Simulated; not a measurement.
# Ti2Cl: one candidate of a structure search

Aim: relax a trial structure of Ti2Cl and see where it ends.

Computed with an electronic-structure code (DFT PBE, scalar-relativistic, plane waves, PAW, unless a step's input says otherwise).

### Step 1. The system as given

It takes space group P6/mmm (No. 191, hexagonal). Conventional cell: a = 4.111 Å, b = 4.111 Å, c = 4.276 Å, α = 90.00°, β = 90.00°, γ = 120.00°. Ti (site symmetry -6m2) has 3 Ti at 2.37 Å and 6 Cl at 3.19 Å in its first shell of neighbours. Cl (site symmetry 6/mmm) is surrounded by 12 Ti at 3.19 Å.

As a file:

```cif
data_structure
_symmetry_space_group_name_H-M 'P 1'
_symmetry_Int_Tables_number 1
_cell_length_a 4.1106
_cell_length_b 4.1106
_cell_length_c 4.2761
_cell_angle_alpha 90.000
_cell_angle_beta 90.000
_cell_angle_gamma 120.000
_cell_volume 62.57
loop_
_atom_site_label
_atom_site_type_symbol
_atom_site_fract_x
_atom_site_fract_y
_atom_site_fract_z
_atom_site_occupancy
Ti1 Ti 0.33333 0.66667 0.50000 1
Ti2 Ti 0.66667 0.33333 0.50000 1
Cl1 Cl 0.00000 0.00000 0.00000 1
```

A structure generator made this guess: species swapped into a database cell of EuGa2 (P6/mmm, No. 191), with Cl on the Eu sites and Ti on the Ga sites. Lengths come from tabulated atomic sizes and are only a guess.

### Step 2. The guess as it stands, on a coarse mesh

The input, input.yaml:

```yaml
crystal:
  lattice:
    - [4.11055269, 0.0, 0.0]
    - [-2.05527634, 3.55984305, 0.0]
    - [0.0, 0.0, 4.27611018]
  atoms:
    - { symbol: Ti, position: [0.33333333, 0.66666667, 0.5], spin: 1.0 }
    - { symbol: Ti, position: [0.66666667, 0.33333333, 0.5], spin: 1.0 }
    - { symbol: Cl, position: [0.0, 0.0, 0.0] }
basis:
  ecutwfc: 420
kpoints:
  mp_grid: { grid: [6, 6, 4] }
hamiltonian:
  xc: pbe
scf:
  occupations: { method: gaussian, width: 0.1 }
  lower_state_search: "off"
output:
  forces: true
  stress: true
  eigenvalues: true
  populations: true
magnetization:
  spin_polarized: true
```

On the command line:

```sh
> dft run input.yaml --threads 1 --pin off --max-ram 2560MiB --backend cpu --events-out ev --progress --plain --runs-dir out
```

Standard output, cut to the lines that bear on the results:

```text
[...]
SCF converged after 14 iterations
Magnetization: 3.2960 μB (17.1480 up, 13.8520 down)
Absolute magnetization: 3.3049 μB (∫|ρ↑−ρ↓|, with the PAW one-centre terms)
Spin contamination: 0.0139 ħ² per cell (⟨S²⟩ above its minimum at these occupations)
Per-site moments (μB) at R_I (Å): [(1.07963369831382, 0.9789568391809882), (1.07963369831382, 0.9789568391809882), (0.08241625520778298, 1.317644975685957)]
Free energy (F): -6075.380946 eV
[...]
E sigma→0 (E₀):  -6075.372603 eV
Entropy (-TS):   -0.016686 eV (-5.562 meV/atom)
Fermi energy:    10.042496 eV
[...]
--- Forces (eV/Å), atoms counted from 1 ---
  atom   1  Ti     0.00000000     0.00000000     0.00000000
  atom   2  Ti    -0.00000000    -0.00000000    -0.00000000
  atom   3  Cl    -0.00000000    -0.00000000     0.00000000
[...]
--- Stress (GPa, compression-positive) ---
        6.992543      -0.000000       0.000000
       -0.000000       6.992543       0.000000
        0.000000       0.000000      -1.934843
  P = ⅓ Tr σ = 4.0167 GPa (40.167 kbar)
--- Band table (eV; the first three rows and the last of 42) ---
  k-point 0 ↑: bands = ["-47.2701", "-46.7274", "-24.0048", "-24.0048", "-23.6737", "-23.2803", "-22.7278", "-22.7278", "-7.2676", "4.5238", "4.8929", "4.8929", "6.5416", "8.4014", "9.2553", "9.2553", "10.1938", "10.1938", "10.3899", "10.3899", "11.6611"]
[...]
--- Löwdin populations: 3 sites ---
  site symbol       q [e]    m [muB]
     0     Ti     11.7220     1.5917
     1     Ti     11.7220     1.5917
     2     Cl      7.3727     0.0547
  spilling = 0.005913 (of n_electrons = 31.000000)
```

It took 12 s on 1 thread of Intel Xeon at 2.50GHz (Skylake/Cascade Lake), shared host; peak memory 0.37 GiB.

By site:

```csv
atom,moment in the atom's sphere (μB),Löwdin electrons
Ti1,1.08,11.72
Ti2,1.08,11.72
Cl3,0.08,7.37
```

The Löwdin counts miss 0.18 of the 31 electrons, which the atomic orbitals do not span, so they are no charges.

The probe gives pressure 4.0 GPa, largest force 0.00 eV/Å, gap on this mesh none (metal). A guess like this is first relaxed loosely on the coarse mesh.

### Step 3. A loose first relaxation

Edit input.yaml of step 2 so:

```diff
@@ -25 +25,6 @@
   spin_polarized: true
+relax:
+  adjacent_minimum: "off"
+  f_tol: 0.04
+  max_steps: 70
+  cell: { stress_tol: 0.4 }
```

On the command line:

```sh
> dft run input.yaml --threads 1 --pin off --max-ram 2560MiB --backend cpu --events-out ev --progress --plain --runs-dir out
```

Standard output:

```text
Warning: RAYON_NUM_THREADS=1 ignored (pool sized by the plan → 1); use --threads N
Engine: dft, x86_64-unknown-linux-gnu
Pseudopotentials: kind: paw
Pseudopotential: Ti, paw, valence charge 12, recommended cutoff 420 eV (normal), Ti.paw
Pseudopotential: Cl, paw, valence charge 7, recommended cutoff 420 eV (normal), Cl.paw
Functional definition: PBE
  parameter kappa = 0.804
  parameter beta = 0.06672455060314922
  exchange = pbe_x(kappa = kappa, mu = beta*pi^2/3)
  correlation = pbe_c(beta = beta)
Crystal: 3 atoms, lattice volume = 62.572 Å³
Basis set: ecut = 420 eV, 1203 PW (Γ), exchange–correlation on 60×60×60 points (8 copies of the dense FFT grid, shifted against one another)
Bands: 21, of which v1, the nominal top of the filled ones, is band 16 counted from 1 (15 counted from 0)
Symmetry: 24 space group operations
Space group: P6/mmm (ITA 191), of the structure as read, at distance tolerance 4.0e-5 Å
Magnetic group: BNS 191.233 (UNI 1463), of the structure as read, at distance tolerance 4.0e-5 Å
k-points: 21 of 144
Non-local potential: Ti, projectors of the file, l = 0: 3, l = 1: 2, l = 2: 3, l = 3: 1
Non-local potential: Cl, projectors of the file, l = 0: 2, l = 1: 2, l = 2: 2
PAW form: soft (Blöchl's): semilocal exchange-correlation on the pseudo side does not see the compensation charge
PAW one-centre angular grid: Ti, 590 points (default); XC on 64 Gauss nodes
PAW one-centre angular grid: Cl, 110 points (default); XC on 64 Gauss nodes
Initial density: superposition of atomic densities (chi_scale 0.1, normalization cell, long waves kept (reshape's long-wave potential 0.01 eV rms))
Starting moments: Σ|m| = 2 μB on 2 of 3 sites
Initial wavefunctions: pseudopotential atomic-orbital guess
Functional: x = pbe(κ = 0.804, μ = 0.2195149727645171), c = pbe(β = 0.06672455060314922)
SCF iter   1: F=—  HF=-6088.878996 eV  |F-HF|=—  |Δ(HF+E_count)|=         —  Δρ=1.55e-1 (↑1.15e-1 ↓1.55e-1)  dr2=1.10e2  dr2_m=4.74e-1  M=0.899 μB ∫|m|=0.984 μB  β_m=0.30  ethr=3.10e-3  ⟨swp⟩=4.3  Hψ=3324  notcnv=0
preconditioner: auto → Kerker (q_TF=auto, 2.427 Å⁻¹)  [metal: Δε(μ)=0.032 eV  Ē_g=4.007 eV  σ=0.100 eV  W_gap=0.18  n_scr=20 (ndim 8)  ℏωp=18.2 eV  f_vac=0.000  D(μ)=3.73/eV (n_scr^D=28)]
spin=Collinear: Kerker preconditioning applied to the charge; magnetization (m = ρ↑ − ρ↓) channel mixes plain (no charge-response kernel on spin).
SCF iter   2: F=—  HF=-6077.361191 eV  |F-HF|=—  |Δ(HF+E_count)|=    1.15e1  Δρ=4.14e-2 (↑3.54e-2 ↓4.14e-2)  dr2=8.38e0  dr2_m=1.38e-1  M=1.432 μB ∫|m|=1.432 μB  β_m=0.30  ethr=3.10e-3  ⟨swp⟩=3.3  Hψ=2297  notcnv=0  defer=29
SCF iter   3: F=—  HF=-6076.091163 eV  |F-HF|=—  |Δ(HF+E_count)|=    1.27e0  Δρ=2.62e-2 (↑2.62e-2 ↓2.19e-2)  dr2=3.32e0  dr2_m=4.47e-2  M=1.706 μB ∫|m|=1.707 μB  β_m=1.00  ethr=3.10e-3  ⟨swp⟩=2.6  Hψ=1582  notcnv=0  defer=21
SCF iter   4: F=—  HF=-6075.381596 eV  |F-HF|=—  |Δ(HF+E_count)|=   7.10e-1  Δρ=2.72e-2 (↑1.64e-2 ↓2.72e-2)  dr2=8.47e-1  dr2_m=8.40e-2  M=2.451 μB ∫|m|=2.453 μB  β_m=1.00  ethr=3.10e-3  ⟨swp⟩=4.1  Hψ=2124  notcnv=0  defer=18
SCF iter   5: F=—  HF=-6075.361985 eV  |F-HF|=—  |Δ(HF+E_count)|=   1.96e-2  Δρ=1.22e-2 (↑1.22e-2 ↓7.46e-3)  dr2=2.17e-1  dr2_m=4.13e-2  M=2.908 μB ∫|m|=2.911 μB  β_m=1.00  ethr=2.73e-3  ⟨swp⟩=2.3  Hψ=1603  notcnv=0  defer=15
SCF iter   6: F=—  HF=-6075.370974 eV  |F-HF|=—  |Δ(HF+E_count)|=   8.99e-3  Δρ=8.23e-3 (↑8.23e-3 ↓3.99e-3)  dr2=1.27e-1  dr2_m=1.01e-2  M=3.149 μB ∫|m|=3.154 μB  β_m=1.00  ethr=7.00e-4  ⟨swp⟩=2.3  Hψ=1336  notcnv=0  defer=16
SCF iter   7: F=—  HF=-6075.357868 eV  |F-HF|=—  |Δ(HF+E_count)|=   1.31e-2  Δρ=2.26e-3 (↑2.20e-3 ↓2.26e-3)  dr2=7.08e-3  dr2_m=9.52e-4  M=3.200 μB ∫|m|=3.207 μB  β_m=0.30  ethr=4.10e-4  ⟨swp⟩=2.4  Hψ=1320  notcnv=0  defer=16
Mixer restart at iter 7: flushing history
spin-set hold released at iteration 7 (site moments contracting): the magnetisation degrees of freedom join the quasi-Newton model from the next iteration; the mixer history was flushed
SCF iter   8: F=—  HF=-6075.367981 eV  |F-HF|=—  |Δ(HF+E_count)|=   1.01e-2  Δρ=1.94e-3 (↑1.81e-3 ↓1.94e-3)  dr2=4.60e-3  dr2_m=8.50e-4  M=3.214 μB ∫|m|=3.221 μB  β_m=0.65  ethr=2.28e-5  ⟨swp⟩=1.0  Hψ=1220  notcnv=0  defer=14
SCF iter   9: F=—  HF=-6075.380532 eV  |F-HF|=—  |Δ(HF+E_count)|=   1.26e-2  Δρ=8.95e-4 (↑8.95e-4 ↓8.37e-4)  dr2=4.52e-4  dr2_m=3.48e-4  M=3.274 μB ∫|m|=3.282 μB  β_m=0.82  ethr=1.48e-5  ⟨swp⟩=2.5  Hψ=1363  notcnv=0  defer=14
SCF iter  10: F=—  HF=-6075.380928 eV  |F-HF|=—  |Δ(HF+E_count)|=   3.97e-4  Δρ=2.08e-4 (↑2.08e-4 ↓1.22e-4)  dr2=7.92e-5  dr2_m=5.19e-6  M=3.292 μB ∫|m|=3.301 μB  β_m=0.82  ethr=1.46e-6  ⟨swp⟩=2.1  Hψ=1191  notcnv=0  defer=14
SCF iter  11: F=—  HF=-6075.380945 eV  |F-HF|=—  |Δ(HF+E_count)|=   1.68e-5  Δρ=9.21e-5 (↑9.21e-5 ↓4.88e-5)  dr2=1.58e-5  dr2_m=6.64e-7  M=3.295 μB ∫|m|=3.304 μB  β_m=0.91  ethr=2.55e-7  ⟨swp⟩=2.4  Hψ=1506  notcnv=0  defer=14
SCF iter  12: F=—  HF=-6075.380946 eV  |F-HF|=—  |Δ(HF+E_count)|=   7.70e-7  Δρ=2.66e-5 (↑2.66e-5 ↓2.66e-5)  dr2=4.67e-6  dr2_m=7.14e-9  M=3.296 μB ∫|m|=3.305 μB  β_m=0.96  ethr=5.11e-8  ⟨swp⟩=2.8  Hψ=1396  notcnv=0  defer=14
SCF iter  13: F=—  HF=-6075.380946 eV  |F-HF|=—  |Δ(HF+E_count)|=   2.18e-7  Δρ=1.26e-5 (↑8.18e-6 ↓1.26e-5)  dr2=6.27e-7  dr2_m=8.83e-9  M=3.296 μB ∫|m|=3.305 μB  β_m=0.98  ethr=1.51e-8  ⟨swp⟩=2.2  Hψ=1093  notcnv=0  defer=14
iter 14 did not close the SCF: its close was put off until two iterations running show no level that it waits for move by more than its bar (scf_convergence_deferred on its scf_iter line)
SCF iter  14: F=-6075.380946 eV  HF=-6075.380946 eV  |F-HF|=1.38e-9  |Δ(HF+E_count)|=   4.54e-8  Δρ=3.66e-6 (↑2.10e-6 ↓3.66e-6)  dr2=1.14e-8  dr2_m=3.52e-9  M=3.296 μB ∫|m|=3.305 μB  β_m=0.99  ethr=3.23e-10  ⟨swp⟩=4.6  Hψ=3460  notcnv=0
iter 15 did not close the SCF: its close was put off until two iterations running show no level that it waits for move by more than its bar (scf_convergence_deferred on its scf_iter line)
SCF iter  15: F=-6075.380946 eV  HF=-6075.380946 eV  |F-HF|=1.16e-9  |Δ(HF+E_count)|=   9.07e-9  Δρ=1.67e-6 (↑1.67e-6 ↓1.45e-6)  dr2=1.21e-9  dr2_m=1.06e-9  M=3.296 μB ∫|m|=3.305 μB  β_m=0.99  ethr=3.67e-11  ⟨swp⟩=2.0  Hψ=2605  notcnv=0
SCF iter  16: F=-6075.380946 eV  HF=-6075.380946 eV  |F-HF|=1.29e-10  |Δ(HF+E_count)|=   3.24e-9  Δρ=6.18e-7 (↑2.37e-7 ↓6.18e-7)  dr2=1.86e-10  dr2_m=8.09e-11  M=3.296 μB ∫|m|=3.305 μB  ethr=3.90e-12  ⟨swp⟩=1.0  Hψ=2593  notcnv=0
SCF 1 converged in 16 iterations: F = -6075.380946 eV  dr2 = 1.86e-10
relax step   1: F+E_penalty+E_count = -6075.38094611 eV  Δ(F+E_penalty+E_count) = +0.000e0 eV  max|allowed force component| = 1.974e-16 eV/Å  Δτ_max = 0.0000 Å  P = +4.016 GPa  Ω = 62.572 Å³  (16 SCF iters, dr2 threshold 1.00e-7 eV, accepted)
[... from here on, the SCF cycles and remarks between the steps are left out ...]
relax step   2: F+E_penalty+E_count = -6075.54359325 eV  Δ(F+E_penalty+E_count) = -1.626e-1 eV  max|allowed force component| = 3.454e-16 eV/Å  Δτ_max = 0.0000 Å  P = +2.959 GPa  Ω = 63.519 Å³  energy of the carried Pulay correction = -6.849e-5 eV  (9 SCF iters, dr2 threshold 3.00e-7 eV, accepted)
relax step   3: F+E_penalty+E_count = -6075.78016246 eV  Δ(F+E_penalty+E_count) = -2.366e-1 eV  max|allowed force component| = 1.850e-17 eV/Å  Δτ_max = 0.0000 Å  P = +0.816 GPa  Ω = 65.035 Å³  energy of the carried Pulay correction = -1.803e-4 eV  (10 SCF iters, dr2 threshold 3.00e-7 eV, accepted)
relax step   4: F+E_penalty+E_count = -6075.99547920 eV  Δ(F+E_penalty+E_count) = -2.153e-1 eV  max|allowed force component| = 4.626e-17 eV/Å  Δτ_max = 0.0000 Å  P = -0.497 GPa  Ω = 64.424 Å³  energy of the carried Pulay correction = -9.701e-5 eV  (10 SCF iters, dr2 threshold 3.00e-7 eV, accepted)
relax step   5: F+E_penalty+E_count = -6076.24637172 eV  Δ(F+E_penalty+E_count) = -2.509e-1 eV  max|allowed force component| = 2.082e-17 eV/Å  Δτ_max = 0.0000 Å  P = -1.754 GPa  Ω = 62.731 Å³  energy of the carried Pulay correction = +8.730e-5 eV  (11 SCF iters, dr2 threshold 3.00e-7 eV, accepted)
relax step   6: F+E_penalty+E_count = -6076.63938597 eV  Δ(F+E_penalty+E_count) = -3.930e-1 eV  max|allowed force component| = 3.238e-17 eV/Å  Δτ_max = 0.0000 Å  P = -5.014 GPa  Ω = 60.297 Å³  energy of the carried Pulay correction = +3.479e-4 eV  (20 SCF iters, dr2 threshold 3.00e-7 eV, accepted)
relax step   7: F+E_penalty+E_count = -6076.96331719 eV  Δ(F+E_penalty+E_count) = -3.239e-1 eV  max|allowed force component| = 4.163e-17 eV/Å  Δτ_max = 0.0000 Å  P = -3.488 GPa  Ω = 56.900 Å³  energy of the carried Pulay correction = +7.162e-4 eV  (9 SCF iters, dr2 threshold 3.00e-7 eV, accepted)
relax step   8: F+E_penalty+E_count = -6077.08320996 eV  Δ(F+E_penalty+E_count) = -1.199e-1 eV  max|allowed force component| = 3.238e-17 eV/Å  Δτ_max = 0.0000 Å  P = +0.488 GPa  Ω = 53.204 Å³  energy of the carried Pulay correction = +1.137e-3 eV  (9 SCF iters, dr2 threshold 3.00e-7 eV, accepted)
relax step   9: F+E_penalty+E_count = -6077.08317592 eV  Δ(F+E_penalty+E_count) = +3.403e-5 eV  max|allowed force component| = 5.551e-17 eV/Å  Δτ_max = 0.0000 Å  P = +0.738 GPa  Ω = 52.871 Å³  energy of the carried Pulay correction = +1.169e-3 eV  (8 SCF iters, dr2 threshold 3.00e-7 eV, rejected (line search))
relax step  10: F+E_penalty+E_count = -6077.08649149 eV  Δ(F+E_penalty+E_count) = -3.282e-3 eV  max|allowed force component| = 2.776e-17 eV/Å  Δτ_max = 0.0000 Å  P = -0.006 GPa  Ω = 53.541 Å³  energy of the carried Pulay correction = +1.098e-3 eV  (9 SCF iters, accepted)
relax step  11: F+E_penalty+E_count = -6077.08671969 eV  Δ(F+E_penalty+E_count) = -2.282e-4 eV  max|allowed force component| = 4.472e-17 eV/Å  Δτ_max = 0.0000 Å  P = +0.019 GPa  Ω = 53.501 Å³  energy of the carried Pulay correction = +1.101e-3 eV  (6 SCF iters, dr2 threshold 3.00e-7 eV, accepted)
relax step  12: F+E_penalty+E_count = -6077.09860094 eV  Δ(F+E_penalty+E_count) = -1.188e-2 eV  max|allowed force component| = 4.780e-17 eV/Å  Δτ_max = 0.0000 Å  P = +0.520 GPa  Ω = 53.501 Å³  stress off target by 7.68e-1 GPa  SCF on the basis re-selected at this cell (its energy is not comparable with the rows above)  (6 SCF iters)
relax step  13: F+E_penalty+E_count = -6077.09975865 eV  Δ(F+E_penalty+E_count) = -1.158e-3 eV  max|allowed force component| = 4.318e-17 eV/Å  Δτ_max = 0.0000 Å  P = +0.056 GPa  Ω = 53.963 Å³  energy of the carried Pulay correction = -3.466e-5 eV  (8 SCF iters, dr2 threshold 3.00e-7 eV, accepted)
relax step  14: F+E_penalty+E_count = -6077.09979107 eV  Δ(F+E_penalty+E_count) = -3.242e-5 eV  max|allowed force component| = 6.476e-17 eV/Å  Δτ_max = 0.0000 Å  P = +0.055 GPa  Ω = 53.963 Å³  stress off target by 8.60e-2 GPa  SCF on the basis re-selected at this cell (its energy is not comparable with the rows above)  (4 SCF iters)
basis re-selected at this cell: Δ(F+E_penalty+E_count) = -3.242e-5 eV, ΔP = -0.001 GPa vs the last step (what re-selecting the basis moved, of the pressure what is left beyond the Pulay correction that the steps carried, after the strain that the cell walked since its last selection, with what the two solves' SCF thresholds leave and, on support functions, any second-order correction that the steps lacked; it is no measure of the basis error at this ecutwfc). This SCF's stress stands 8.60e-2 GPa from its target on what of the cell is left free (relax.cell.stress_tol is 4.00e-1 GPa) and its largest allowed force component is 6.48e-17 eV/Å (relax.f_tol is 4.00e-2 eV/Å): within both
SCF converged after 4 iterations
Magnetization: 1.6450 μB (16.3225 up, 14.6775 down)
Absolute magnetization: 1.6501 μB (∫|ρ↑−ρ↓|, with the PAW one-centre terms)
Spin contamination: 0.0352 ħ² per cell (⟨S²⟩ above its minimum at these occupations)
Per-site moments (μB) at R_I (Å): [(0.6268728329055049, 1.1053867146425236), (0.6268728329055048, 1.1053867146425236), (0.029364058731514882, 1.1931185260252546)]
Free energy (F): -6077.099791 eV
Harris-Foulkes:  -6077.099791 eV  (|F-HF|=1.06e-10)
Internal energy: -6077.086548 eV  (E = F + TS)
E sigma→0 (E₀):  -6077.093170 eV
Entropy (-TS):   -0.013243 eV (-4.414 meV/atom)
Fermi energy:    11.767801 eV
--- Per-component energies (eV) ---
  E_band       = -334.343910
  E_kinetic    = 707.840264
  E_local      = -1983.583143  (includes V_loc(G=0)·N_el)
  E_nonlocal   = 50.812125
  E_hartree    = 798.863707
  E_xc         = -301.063987
  E_vxc        = -364.662230  (∫ρ·V_xc dr)
  E_paw        = -2756.761534  (= ΣΔE_a)
  E_vpaw       = -342.478749  (= ΣTr[D̂ρ^β])
  E_aug_tail   = 0.000336  (compensation charges beyond the density's cutoff)
  E_ewald      = -2593.194317
  E_smearing   = -0.013243  (= −TS)
  E_closure    = 0.000000  (closes the sum)
  Σ components = -6077.099791   (vs F -6077.099791, Δ=0.00e0)
--- Forces (eV/Å), atoms counted from 1 ---
  atom   1  Ti     0.00000000    -0.00000000     0.00000000
  atom   2  Ti    -0.00000000     0.00000000    -0.00000000
  atom   3  Cl    -0.00000000     0.00000000     0.00000000
  max |Σ_I F_I| component: 2.10e-30 eV/Å
--- Stress (GPa, compression-positive) ---
        0.086022      -0.000000       0.000000
       -0.000000       0.086022      -0.000000
        0.000000      -0.000000      -0.007718
  P = ⅓ Tr σ = 0.0548 GPa (0.548 kbar)
--- Band table (eV; the first three rows and the last of 42) ---
  k-point 0 ↑: bands = ["-45.3716", "-45.2130", "-21.8517", "-21.8517", "-21.4678", "-21.3598", "-21.3550", "-21.3550", "-5.9428", "5.4019", "5.4019", "8.3299", "9.1807", "10.3667", "11.1496", "11.2764", "11.2764", "13.1605", "13.1605", "13.4866", "13.4866"]
  k-point 1 ↑: bands = ["-45.3491", "-45.1923", "-21.8276", "-21.8276", "-21.6658", "-21.5351", "-21.3376", "-21.3376", "-5.4248", "5.9209", "5.9209", "6.0432", "9.9328", "10.8274", "10.8274", "11.4508", "12.2959", "12.2959", "12.6267", "12.6267", "12.7361"]
  k-point 2 ↑: bands = ["-45.3264", "-45.1715", "-21.8588", "-21.8034", "-21.8034", "-21.7066", "-21.3202", "-21.3202", "-4.7821", "4.0001", "6.6047", "6.6047", "10.1999", "10.1999", "11.6246", "11.6246", "11.7433", "12.1954", "12.1954", "12.5367", "13.7159"]
  k-point 20 ↓: bands = ["-44.6823", "-44.6823", "-21.2760", "-21.2760", "-21.2514", "-20.9601", "-20.9601", "-20.6645", "-4.7534", "4.4455", "6.0867", "6.0867", "10.5273", "12.0331", "12.0331", "12.1313", "12.7357", "12.7357", "13.7415", "13.8302", "13.8302"]
--- Relaxed structure (12 steps of the walk, 11 accepted, 2 SCFs on fresh bases) ---
  F+E_penalty+E_count = -6077.09979107 eV   max|allowed force component| = 6.476e-17 eV/Å   (the final SCF, on the basis selected at the relaxed cell)
  cell:  # Å, volume = 53.9625 Å³
    - [4.641420489145434, -3.2595681850148543e-9, 4.320554502726901e-34]
    - [-2.3207102417498473, 4.0195880548753244, -5.074493656579594e-34]
    - [1.0026348617014912e-33, -4.192050930389856e-34, 2.892408547940011]
  atoms:
    - { symbol: Ti, position: [0.3333333333333333, 0.6666666666666667, 0.5000000000000001] }
    - { symbol: Ti, position: [0.6666666666666666, 0.3333333333333334, 0.5000000000000001] }
    - { symbol: Cl, position: [1.5037857458724928e-34, 4.219168779128817e-34, 2.3469695931876954e-34] }
--- Löwdin populations: 3 sites ---
  site symbol       q [e]    m [muB]
     0     Ti     11.7458     0.7908
     1     Ti     11.7458     0.7908
     2     Cl      7.2320     0.0347
  spilling = 0.008915 (of n_electrons = 31.000000)
```

Wall time 2.1 min (1 thread of Intel Xeon at 2.50GHz (Skylake/Cascade Lake), shared host); peak memory 0.39 GiB.

Step by step:

| step | E - E(step 1) (eV/cell) | largest force component (eV/Å) | pressure (GPa) | volume (Å³) |
| --- | --- | --- | --- | --- |
| 1 | 0.0000 | 0.0000 | 4.02 | 62.57 |
| 2 | -0.1626 | 0.0000 | 2.96 | 63.52 |
| 3 | -0.3992 | 0.0000 | 0.82 | 65.03 |
| 4 | -0.6145 | 0.0000 | -0.50 | 64.42 |
| 5 | -0.8654 | 0.0000 | -1.75 | 62.73 |
| 6 | -1.2584 | 0.0000 | -5.01 | 60.30 |
| 7 | -1.5824 | 0.0000 | -3.49 | 56.90 |
| 8 | -1.7023 | 0.0000 | 0.49 | 53.20 |
| 9 | -1.7022 | 0.0000 | 0.74 | 52.87 |
| 10 | -1.7055 | 0.0000 | -0.01 | 53.54 |
| 11 | -1.7058 | 0.0000 | 0.02 | 53.50 |
| 12 | -1.7177 | 0.0000 | 0.52 | 53.50 |
| 13 | -1.7188 | 0.0000 | 0.06 | 53.96 |
| 14 | -1.7188 | 0.0000 | 0.05 | 53.96 |

Step 1 is the start. Steps 12, 14 each repeat the geometry before them on a plane-wave basis chosen anew, so the energy can jump there without any move. Step 9 was tried and not accepted.

|  | before | after | change |
| --- | --- | --- | --- |
| a (Å) | 4.111 | 4.641 | +12.9 % |
| b (Å) | 4.111 | 4.641 | +12.9 % |
| c (Å) | 4.276 | 2.892 | -32.4 % |
| volume (Å³/atom) | 20.86 | 17.99 | -13.8 % |
| shortest distance (Å) | 2.373 | 2.680 | +12.9 % |
| space group (0.01 Å) | P6/mmm | P6/mmm | same |

The run keeps the 24 symmetry operations of the start, so it could not have lowered the symmetry.

By site:

| atom | moment in the atom's sphere (μB) | Löwdin electrons |
| --- | --- | --- |
| Ti1 | 0.63 | 11.75 |
| Ti2 | 0.63 | 11.75 |
| Cl3 | 0.03 | 7.23 |

The Löwdin counts miss 0.28 of the 31 electrons, which the atomic orbitals do not span, so they are no charges.

[end of part 1 of 2]
